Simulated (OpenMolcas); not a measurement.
# A workflow on C10H19N (decanenitrile)

Wanted: a single-point energy (HF/ANO-RCC-MB), then a single-point energy (CASSCF(4,4)/ANO-RCC-VDZ), then a single-point energy (CASPT2(4,4)/ANO-RCC-VDZ) of C10H19N (decanenitrile). 

The calculation is run with OpenMolcas 26.06.

### Step 1. The molecule

C10H19N has 30 atoms, charge 0, and is taken as a singlet. As SMILES, `CCCCCCCCCC#N`. Geometry: relaxed at GFN2-xTB. This is one conformer, not always the lowest.

Some bond lengths: C1–C2 1.524 Å, C2–C3 1.529 Å, C3–C4 1.528 Å, C4–C5 1.530 Å, C5–C6 1.530 Å, C6–C7 1.527 Å, C7–C8 1.529 Å, C8–C9 1.536 Å, C9–C10 1.440 Å, C10–N11 1.144 Å, C1–H12 1.087 Å, C1–H13 1.088 Å, C1–H14 1.088 Å, C2–H15 1.093 Å, C2–H16 1.093 Å, C3–H17 1.093 Å. Some angles: C1–C2–C3 112.8°, C2–C3–C4 112.9°, C3–C4–C5 113.3°, C4–C5–C6 114.5°, C5–C6–C7 112.8°, C6–C7–C8 113.3°, C7–C8–C9 113.0°, C8–C9–C10 111.5°, C9–C10–N11 179.2°, C1–C2–H15 108.7°.

### Step 2. A single-point energy at HF/ANO-RCC-MB (DKH2) (run 1)

struct.xyz reads:

```xyz
30

C     -2.740670    -1.429730    -1.289610
C     -3.035670    -0.604220    -0.042670
C     -1.795720     0.100830     0.508070
C     -1.280420     1.204210    -0.414280
C     -0.187400     2.065460     0.222440
C      1.052700     1.289420     0.669010
C      1.753970     0.577370    -0.486010
C      3.063250    -0.096840    -0.074560
C      2.863680    -1.209690     0.965580
C      1.860640    -2.152080     0.543050
N      1.053640    -2.888780     0.205800
H     -2.449460    -0.792060    -2.120410
H     -1.934460    -2.133230    -1.093570
H     -3.622890    -1.991480    -1.588470
H     -3.429610    -1.266810     0.731690
H     -3.807080     0.136910    -0.267160
H     -2.042010     0.540510     1.478450
H     -1.017800    -0.648490     0.665210
H     -2.114850     1.859210    -0.678920
H     -0.904540     0.766200    -1.338720
H     -0.604750     2.576370     1.094100
H      0.113910     2.832960    -0.495420
H      1.752190     1.991810     1.131760
H      0.757450     0.565550     1.429240
H      1.971100     1.305430    -1.271440
H      1.090420    -0.179760    -0.906360
H      3.748930     0.644810     0.341790
H      3.531660    -0.525620    -0.963640
H      2.552940    -0.786730     1.924300
H      3.800870    -1.751530     1.120750
```

step1.input reads:

```
&GATEWAY
Coord = struct.xyz
Basis = ANO-RCC-MB
Group = NoSym
&SEWARD
&SCF
PrOrbitals = 1 1
```

Run with:

```sh
$ export MOLCAS_MEM=1860
$ pymolcas step1.input > step1.log
```

Log, shortened:

```text
--- Start Module: gateway ---
[...]
--- Stop Module: gateway /rc=_RC_ALL_IS_WELL_ ---
--- Start Module: seward ---
[...]
      Basis functions           74
--- Stop Module: seward /rc=_RC_ALL_IS_WELL_ ---
[...]
--- Start Module: scf ---
[...]
       Convergence after  11 Iterations
[...]
::    Total SCF energy                               -443.8645892089
[...]
      Total spin, S                                     0.0000000000
[...]
      Total electronic charge=   86.000000
      Total            charge=   -0.000000
[...]
      Dipole Moment (debye):
      Origin of the operator (angstrom)=    0.2010   -0.2634    0.0606
                   X=  2.0879E+00               Y=  2.2237E+00               Z=  7.7238E-01           Total=  3.1466E+00
      Quadrupole Moment (debye*angstrom):
[...]
--- Stop Module: scf /rc=_RC_ALL_IS_WELL_ ---
[...]
```

It took 37 s on 1 thread of Intel Xeon Platinum 8488C (Sapphire Rapids), shared host; peak memory 0.46 GiB.

### Step 3. The energy at CASSCF(4,4)/ANO-RCC-VDZ (DKH2, RICD fitting) (run 2)

struct.xyz is that of step 2.

step2.input reads:

```
&gateway
  coord=struct.xyz
  basis=ANO-RCC-MB
  group=NoSym

&seward

&rasscf
  fileorb=$CurrDir/step1.ScfOrb
  spin=1
  nactel=4 0 0
  inactive=41
  ras2=4
  orblisting=Nothing
>>> COPY $Project.RunFile RUNFIL1
>>> COPY $Project.RasOrb INPORB

&gateway
  coord=struct.xyz
  basis=ANO-RCC-VDZ
  group=NoSym
  ricd

&seward
>>> COPY $Project.RunFile RUNFIL2

&expbas

&rasscf
  fileorb=$Project.ExpOrb
  spin=1
  nactel=4 0 0
  inactive=41
  ras2=4
  orblisting=Nothing
```

Run with:

```sh
$ export MOLCAS_MEM=1860
$ pymolcas step2.input > step2.log
```

Log, shortened:

```text
--- Start Module: gateway ---
[...]
--- Stop Module: gateway /rc=_RC_ALL_IS_WELL_ ---
[...]
      Basis functions           74
[...]
      Number of active orbitals                  4
[...]
      Spin quantum number                      0.0
[...]
      Active orbitals                            4
[...]
      Number of CSFs                            20
[...]
      Number of root(s) required                 1
[...]
      Convergence after 10 iterations
[...]
      printout of CI-coefficients larger than  0.05 for root  1
      energy=    -443.950134
      conf/sym  1111     Coeff  Weight
             1  2200   0.96677 0.93464
             8  2002  -0.13811 0.01908
            10  udud   0.11885 0.01413
            12  0220  -0.13863 0.01922
            15  uudd  -0.10005 0.01001
      Natural orbitals and occupation numbers for root  1
      sym 1:   1.932431   1.932712   0.067571   0.067286
      ************************************************************************************************************************
      *                                                    Final results                                                     *
[...]
::    RASSCF root number  1 Total energy:   -443.95013374
[...]
      Basis functions          137
[...]
--- Start Module: expbas ---
[...]
--- Stop Module: expbas /rc=_RC_ALL_IS_WELL_ ---
--- Start Module: rasscf ---
[...]
      Convergence after 13 iterations
[...]
      Natural orbitals and occupation numbers for root  1
      sym 1:   1.935641   1.935895   0.064360   0.064104
      ************************************************************************************************************************
      *                                                    Final results                                                     *
[...]
::    RASSCF root number  1 Total energy:   -444.35069226
[...]
      Total electronic charge=   86.000000
      Total            charge=   -0.000000
[...]
      Dipole Moment (debye):
      Origin of the operator (angstrom)=    0.2010   -0.2634    0.0606
                   X=  2.4906E+00               Y=  2.5620E+00               Z=  8.8265E-01           Total=  3.6805E+00
      Quadrupole Moment (debye*angstrom):
[...]
--- Stop Module: rasscf /rc=_RC_ALL_IS_WELL_ ---
[...]
```

Run time: 53 s. Hardware: 1 thread of Intel Xeon Platinum 8488C (Sapphire Rapids), shared host; peak memory 0.46 GiB.

### Step 4. The energy at CASPT2(4,4)/ANO-RCC-VDZ (DKH2, RICD fitting, ipea shift 0.25 Eh, pt2 variant SS) (run 3)

struct.xyz is that of step 3.

step3.input reads:

```
* C10H19N CASPT2
>>> EXPORT MOLCAS_PRINT=2
&GATEWAY
Coord=struct.xyz
Basis=ANO-RCC-VDZ
Group=NoSym
RICD
&SEWARD
&RASSCF
FileOrb=$CurrDir/step2.RasOrb
Spin=1
Nactel=4 0 0
Inactive=41
Ras2=4
OrbListing=Nothing
&CASPT2
Imaginary=0.2
```

Run with:

```sh
$ export MOLCAS_MEM=1860
$ pymolcas step3.input > step3.log
```

Log, shortened:

```text
--- Start Module: gateway ---
[...]
--- Stop Module: gateway /rc=_RC_ALL_IS_WELL_ ---
[...]
      Basis functions          137
[...]
--- Start Module: rasscf ---
[...]
      Number of active orbitals                  4
[...]
      Spin quantum number                      0.0
[...]
      Active orbitals                            4
[...]
      Number of CSFs                            20
[...]
      Number of root(s) required                 1
[...]
      Convergence after  4 iterations
[...]
      printout of CI-coefficients larger than  0.05 for root  1
      energy=    -444.350692
      conf/sym  1111     Coeff  Weight
             1  2200   0.96830 0.93760
             8  2002  -0.13469 0.01814
            10  udud   0.11599 0.01345
            12  0220  -0.13517 0.01827
            15  uudd  -0.09958 0.00992
      Natural orbitals and occupation numbers for root  1
      sym 1:   1.935641   1.935895   0.064360   0.064104
      ************************************************************************************************************************
      *                                                    Final results                                                     *
[...]
::    RASSCF root number  1 Total energy:   -444.35069226
[...]
      Total electronic charge=   86.000000
      Total            charge=   -0.000000
[...]
      Dipole Moment (debye):
      Origin of the operator (angstrom)=    0.2010   -0.2634    0.0606
                   X=  2.4907E+00               Y=  2.5621E+00               Z=  8.8264E-01           Total=  3.6806E+00
      Quadrupole Moment (debye*angstrom):
[...]
--- Stop Module: rasscf /rc=_RC_ALL_IS_WELL_ ---
[...]
--- Start Module: caspt2 ---
[...]
      E2 (Variational):          -0.9359074131
      Total energy:            -445.2865996718
[...]
      Reference weight:           0.74349
[...]
::    CASPT2 Root  1     Total energy:   -445.28659967
[...]
--- Stop Module: caspt2 /rc=_RC_ALL_IS_WELL_ ---
[...]
```

Wall time 18 s (1 thread of Intel Xeon Platinum 8488C (Sapphire Rapids), shared host); peak memory 0.12 GiB.

### Step 5. Results

| quantity | value |
| --- | --- |
| run 1, HF/ANO-RCC-MB: total energy | -443.86459 Eh |
| run 1, HF/ANO-RCC-MB: dipole moment | 3.15 D |
| run 1, HF/ANO-RCC-MB: HOMO energy | -13.14 eV |
| run 1, HF/ANO-RCC-MB: LUMO energy | 6.29 eV |
| run 1, HF/ANO-RCC-MB: HOMO–LUMO gap | 19.43 eV |
| run 2, CASSCF(4,4)/ANO-RCC-VDZ: total energy | -444.35069 Eh |
| run 2, CASSCF(4,4)/ANO-RCC-VDZ: dipole moment (CASSCF density) | 3.68 D |
| run 3, CASPT2(4,4)/ANO-RCC-VDZ: total energy | -445.28660 Eh |
| run 3, CASPT2(4,4)/ANO-RCC-VDZ: dipole moment (CASSCF density) | 3.68 D |
